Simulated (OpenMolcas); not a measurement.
# Tm³⁺ with 2 ligands (fluoride): CASSCF levels and susceptibility, part 2 of 2

Aim: the ligand-field states of Tm³⁺ in this surrounding, its lowest levels with spin-orbit coupling and its magnetic susceptibility.

OpenMolcas 26.06; ANO-RCC-VDZP, DKH2, active space 12 electrons in 7 orbitals (4f), orbitals: highest spin of each parity. Surroundings: 2 ligands (fluoride) in linear coordination (D∞h) at 2 Å. Ligand basis ANO-RCC-VDZP. The steps go on from the part before.

**5. RASSI: spin-orbit coupling between the states**

a.inp reads:

```
&RASSI
NrOfJobIphs=2 21 27
1 2 3 4 5 6 7 8 9 10 11 12 13 14 15 16 17 18 19 20 21
1 2 3 4 5 6 7 8 9 10 11 12 13 14 15 16 17 18 19 20 21 22 23 24 25 26 27
IphNames
JOB001
JOB002
EJob
SpinOrbit
DIPRint=1.0
SOCoupling=1000.0
Subsets=2
Property=9
'ANGMOM' 1 'ANGMOM' 2 'ANGMOM' 3 'MLTPL  1' 1 'MLTPL  1' 2 'MLTPL  1' 3
'AMFI' 1 'AMFI' 2 'AMFI' 3
SOProperty=3
'ANGMOM' 1 'ANGMOM' 2 'ANGMOM' 3
```

What it wrote:

```text
SPIN-FREE ENERGIES:
  (Shifted by EMIN (a.u.) =     -13753.8158243594)

 SF State       Relative EMIN(au)   Rel lowest level(eV)    D:o, cm**(-1)      Abs_M

     1             0.0000000000        0.0000000000              0.0000         1.0
     2             0.0000000000        0.0000000000              0.0000         1.0
     3             0.0000068598        0.0001866635              1.5055         2.0
     4             0.0000068598        0.0001866635              1.5055         2.0
     5             0.0005768173        0.0156959984            126.5968         0.0
     6             0.0027702997        0.0753836950            608.0105         3.0
     7             0.0027702997        0.0753836950            608.0105         3.0
     8             0.0085629912        0.2330108603           1879.3593         4.0
     9             0.0085629912        0.2330108603           1879.3593         4.0
    10             0.0144002425        0.3918505606           3160.4879         5.0
    11             0.0144002425        0.3918505606           3160.4879         5.0
    12             0.0377456958        1.0271127087           8284.2227         3.0
    13             0.0377456958        1.0271127087           8284.2227         3.0
    14             0.0415508123        1.1306552017           9119.3492         2.0
    15             0.0415508123        1.1306552017           9119.3492         2.0
    22             0.0430622823        1.1717843960           9451.0785         3.0
    23             0.0430622823        1.1717843960           9451.0785         3.0
    16             0.0433278425        1.1790106565           9509.3623         1.0
    17             0.0433278425        1.1790106565           9509.3623         1.0
    24             0.0449393329        1.2228615443           9863.0435         0.0
    18             0.0452339208        1.2308776916           9927.6981         0.0
    25             0.0455101347        1.2383938541           9988.3200         2.0
    26             0.0455101347        1.2383938541           9988.3200         2.0
    27             0.0457332021        1.2444638259          10037.2777         1.0
    28             0.0457332021        1.2444638259          10037.2777         1.0
    29             0.0487878527        1.3275851031          10707.6960         4.0
    30             0.0487878527        1.3275851031          10707.6960         4.0
    31             0.1257703043        3.4223843297          27603.3912         2.0
    32             0.1257703043        3.4223843297          27603.3912         2.0
    33             0.1364279363        3.7123932700          29942.4710         0.0
    34             0.1367267512        3.7205244363          30008.0533         1.0
    35             0.1367267512        3.7205244363          30008.0533         1.0
    36             0.1470729821        4.0020597214          32278.7885         0.0
    37             0.1479286812        4.0253444810          32466.5928         1.0
    38             0.1479286812        4.0253444810          32466.5928         1.0
    39             0.1513678157        4.1189280991          33221.3956         2.0
    40             0.1513678157        4.1189280991          33221.3956         2.0
    41             0.1563592366        4.2547515789          34316.8858         3.0
    42             0.1563592366        4.2547515789          34316.8858         3.0
    43             0.1622483004        4.4150011687          35609.3859         4.0
Eigenvalues of complex Hamiltonian:
   -----------------------------------
  (Shifted by EMIN (a.u.) =     -13753.8158243594)

 SO State       Relative EMIN(au)   Rel lowest level(eV)    D:o, cm**(-1)      Omega

     1            -0.0318409631        0.0000000004              0.0000         1.0
     2            -0.0318409631        0.0000000000              0.0000         1.0
     3            -0.0317479659        0.0025305830             20.4105         0.0
     4            -0.0317262873        0.0031204889             25.1684         2.0
     5            -0.0317262873        0.0031204888             25.1684         2.0
     6            -0.0305154485        0.0360690894            290.9168         3.0
     7            -0.0305154485        0.0360690894            290.9168         3.0
     8            -0.0274653903        0.1190654016            960.3272         4.0
     9            -0.0274653903        0.1190654016            960.3272         4.0
    10            -0.0224720059        0.2549423134           2056.2484         5.0
    11            -0.0224720059        0.2549423134           2056.2484         5.0
    12            -0.0174300197        0.3921417465           3162.8365         6.0
    13            -0.0174300197        0.3921417465           3162.8365         6.0
    14             0.0008487873        0.8895334262           7174.5709         3.0
    15             0.0008487873        0.8895334261           7174.5709         3.0
    16             0.0031490486        0.9521267245           7679.4199         2.0
    17             0.0031490486        0.9521267245           7679.4199         2.0
    18             0.0032592645        0.9551258509           7703.6095         4.0
    19             0.0032592645        0.9551258510           7703.6095         4.0
    20             0.0042578921        0.9822998923           7922.7829         0.0
    21             0.0045560022        0.9904118824           7988.2106         1.0
    22             0.0045560022        0.9904118824           7988.2106         1.0
    23             0.0061304054        1.0332535765           8333.7521         0.0
    24             0.0064526558        1.0420224546           8404.4779         1.0
    25             0.0064526558        1.0420224554           8404.4779         1.0
    26             0.0080897543        1.0865701739           8763.7795         2.0
    27             0.0080897543        1.0865701741           8763.7795         2.0
    28             0.0106675985        1.1567168897           9329.5509         3.0
    29             0.0106675985        1.1567168898           9329.5509         3.0
    30             0.0140461316        1.2486514570          10071.0532         4.0
    31             0.0140461316        1.2486514570          10071.0532         4.0
    32             0.0197011626        1.4025326915          11312.1890         5.0
    33             0.0197011626        1.4025326915          11312.1890         5.0
    34             0.0309420023        1.7084115222          13779.2682         1.0
    35             0.0309420023        1.7084115220          13779.2682         1.0
    36             0.0310154069        1.7104089624          13795.3786         2.0
    37             0.0310154069        1.7104089623          13795.3786         2.0
    38             0.0319082683        1.7347049578          13991.3391         0.0
    39             0.0348654703        1.8151745252          14640.3699         3.0
    40             0.0348654703        1.8151745252          14640.3699         3.0
    41             0.0379935122        1.9002928805          15326.8957         4.0
Weights of the five most important spin-orbit-free states for each spin-orbit state.

 SO State  Total energy (au)           Spin-free states, spin, and weights
 -------------------------------------------------------------------------------------------------------
    1        -0.031841       2 1.0  0.5092    5 1.0  0.3174    3 1.0  0.0799    4 1.0  0.0799   38 0.0  0.0065
    2        -0.031841       1 1.0  0.5092    5 1.0  0.3174    4 1.0  0.0799    3 1.0  0.0799   37 0.0  0.0065
    3        -0.031748       5 1.0  0.5181    1 1.0  0.2358    2 1.0  0.2358   36 0.0  0.0065   24 0.0  0.0035
    4        -0.031726       4 1.0  0.3416    2 1.0  0.2175    1 1.0  0.2175    3 1.0  0.1282    7 1.0  0.0432
    5        -0.031726       3 1.0  0.3416    2 1.0  0.2175    1 1.0  0.2175    4 1.0  0.1282    6 1.0  0.0432
    6        -0.030515       6 1.0  0.3574    4 1.0  0.2937    3 1.0  0.2937    8 1.0  0.0177    9 1.0  0.0177
    7        -0.030515       7 1.0  0.3574    3 1.0  0.2937    4 1.0  0.2937    9 1.0  0.0177    8 1.0  0.0177
    8        -0.027465       6 1.0  0.3692    7 1.0  0.3692    9 1.0  0.1575    8 1.0  0.0886   11 1.0  0.0046
    9        -0.027465       7 1.0  0.3692    6 1.0  0.3692    8 1.0  0.1575    9 1.0  0.0886   10 1.0  0.0046
   10        -0.022472       9 1.0  0.4322    8 1.0  0.4322   10 1.0  0.0654   11 1.0  0.0641   45 0.0  0.0031
   11        -0.022472       8 1.0  0.4322    9 1.0  0.4322   11 1.0  0.0654   10 1.0  0.0641   46 0.0  0.0031
   12        -0.017430      11 1.0  0.4969   10 1.0  0.4969   47 0.0  0.0031   48 0.0  0.0031    9 1.0  0.0000
```

These steps: 13 s of run time, 1 thread of Arm Neoverse V2, shared host.

States without spin-orbit coupling:

| state | degeneracy | E (cm-1) |
| --- | --- | --- |
| 3Pi | 2 | 0 |
| 3Delta | 2 | 2 |
| 3Sigma | 1 | 127 |
| 3Phi | 2 | 608 |
| 3Gamma | 2 | 1879 |
| 3H | 2 | 3160 |
| 3Phi | 2 | 8284 |
| 3Delta | 2 | 9119 |
| 1Phi | 2 | 9451 |
| 3Pi | 2 | 9509 |
| 1Sigma | 1 | 9863 |
| 3Sigma | 1 | 9928 |
| 1Delta | 2 | 9988 |
| 1Pi | 2 | 10037 |
| 1Gamma | 2 | 10708 |
| 1Delta | 2 | 27603 |
| 1Sigma | 1 | 29942 |
| 1Pi | 2 | 30008 |
| 1Sigma | 1 | 32279 |
| 1Pi | 2 | 32467 |
| 1Delta | 2 | 33221 |
| 1Phi | 2 | 34317 |
| 1Gamma | 2 | 35609 |
| 1H | 2 | 36917 |

With spin-orbit coupling:

```tsv
E (cm-1)	Degeneracy	2S+1	g
0.0	2	3	0.00 0.00 2.32
20.4	1	3	
25.2	2	3	0.00 0.00 4.70
290.9	2	3	0.00 0.00 7.11
960.3	2	3	0.00 0.00 9.46
2056	2	3	0.00 0.00 11.73
3163	2	3	0.00 0.00 13.99
7175	2	3	0.00 0.00 6.77
7679	2	3	0.00 0.00 4.68
7704	2	3	0.00 0.00 9.19
7923	1	3	
7988	2	3	0.00 0.00 2.28
8334	1	3	
8404	2	3	0.00 0.00 1.91
8764	2	3	0.00 0.00 3.82
9330	2	3	0.00 0.00 6.02
10071	2	3	0.00 0.00 8.24
11312	2	3	0.00 0.00 10.26
13779	2	3	0.00 0.00 1.89
13795	2	3	0.00 0.00 3.65
13991	1	3	
14640	2	3	0.00 0.00 5.71
15327	2	3	0.00 0.00 7.55
16891	2	3	0.00 0.00 6.67
```

The table of states holds 24 of 27 computed; the rest, higher up, is left out. Principal g values are given for doublets only; a zero marks a field direction without first-order Zeeman splitting.

Powder χT (cm³ K/mol): 1.01 at 2 K, 2.27 at 5 K, 4.03 at 10 K, 5.54 at 20 K, 6.20 at 50 K, 6.44 at 100 K, 6.58 at 150 K, 6.66 at 200 K, 6.72 at 250 K, 6.75 at 300 K.

The orbitals of the open shell are 99 to 100 % metal; the Mulliken charge of the metal is +2.42 e.

Stevens parameters of the J = 6 multiplet, 3163 cm⁻¹ wide (cm⁻¹): B20 = 3.073e+01, B40 = 3.459e-02, B60 = -4.314e-04.

**6. What came out**

The summary covers parts 1 to 2.

```
                                            quantity                            value
                                              method                           CASSCF
                              spin-free ground state  3Pi, 2-fold in its orbital part
first state of the same spin within the active space              3Delta at 1.51 cm⁻¹
                                        lowest level     2-fold, g = 0.00, 0.00, 2.32
                                          next level                        20.4 cm⁻¹
                                         χT at 300 K                   6.75 cm³ K/mol
                           effective moment at 300 K                          7.35 μB
```

What this shows: The spin-free ground state (3Pi) is 2-fold and keeps the highest spin of the shell. The singlets rest on orbitals optimised for another spin in at least one step, which raises them against the optimised states. Not all states of the active space went into the spin-orbit step. 
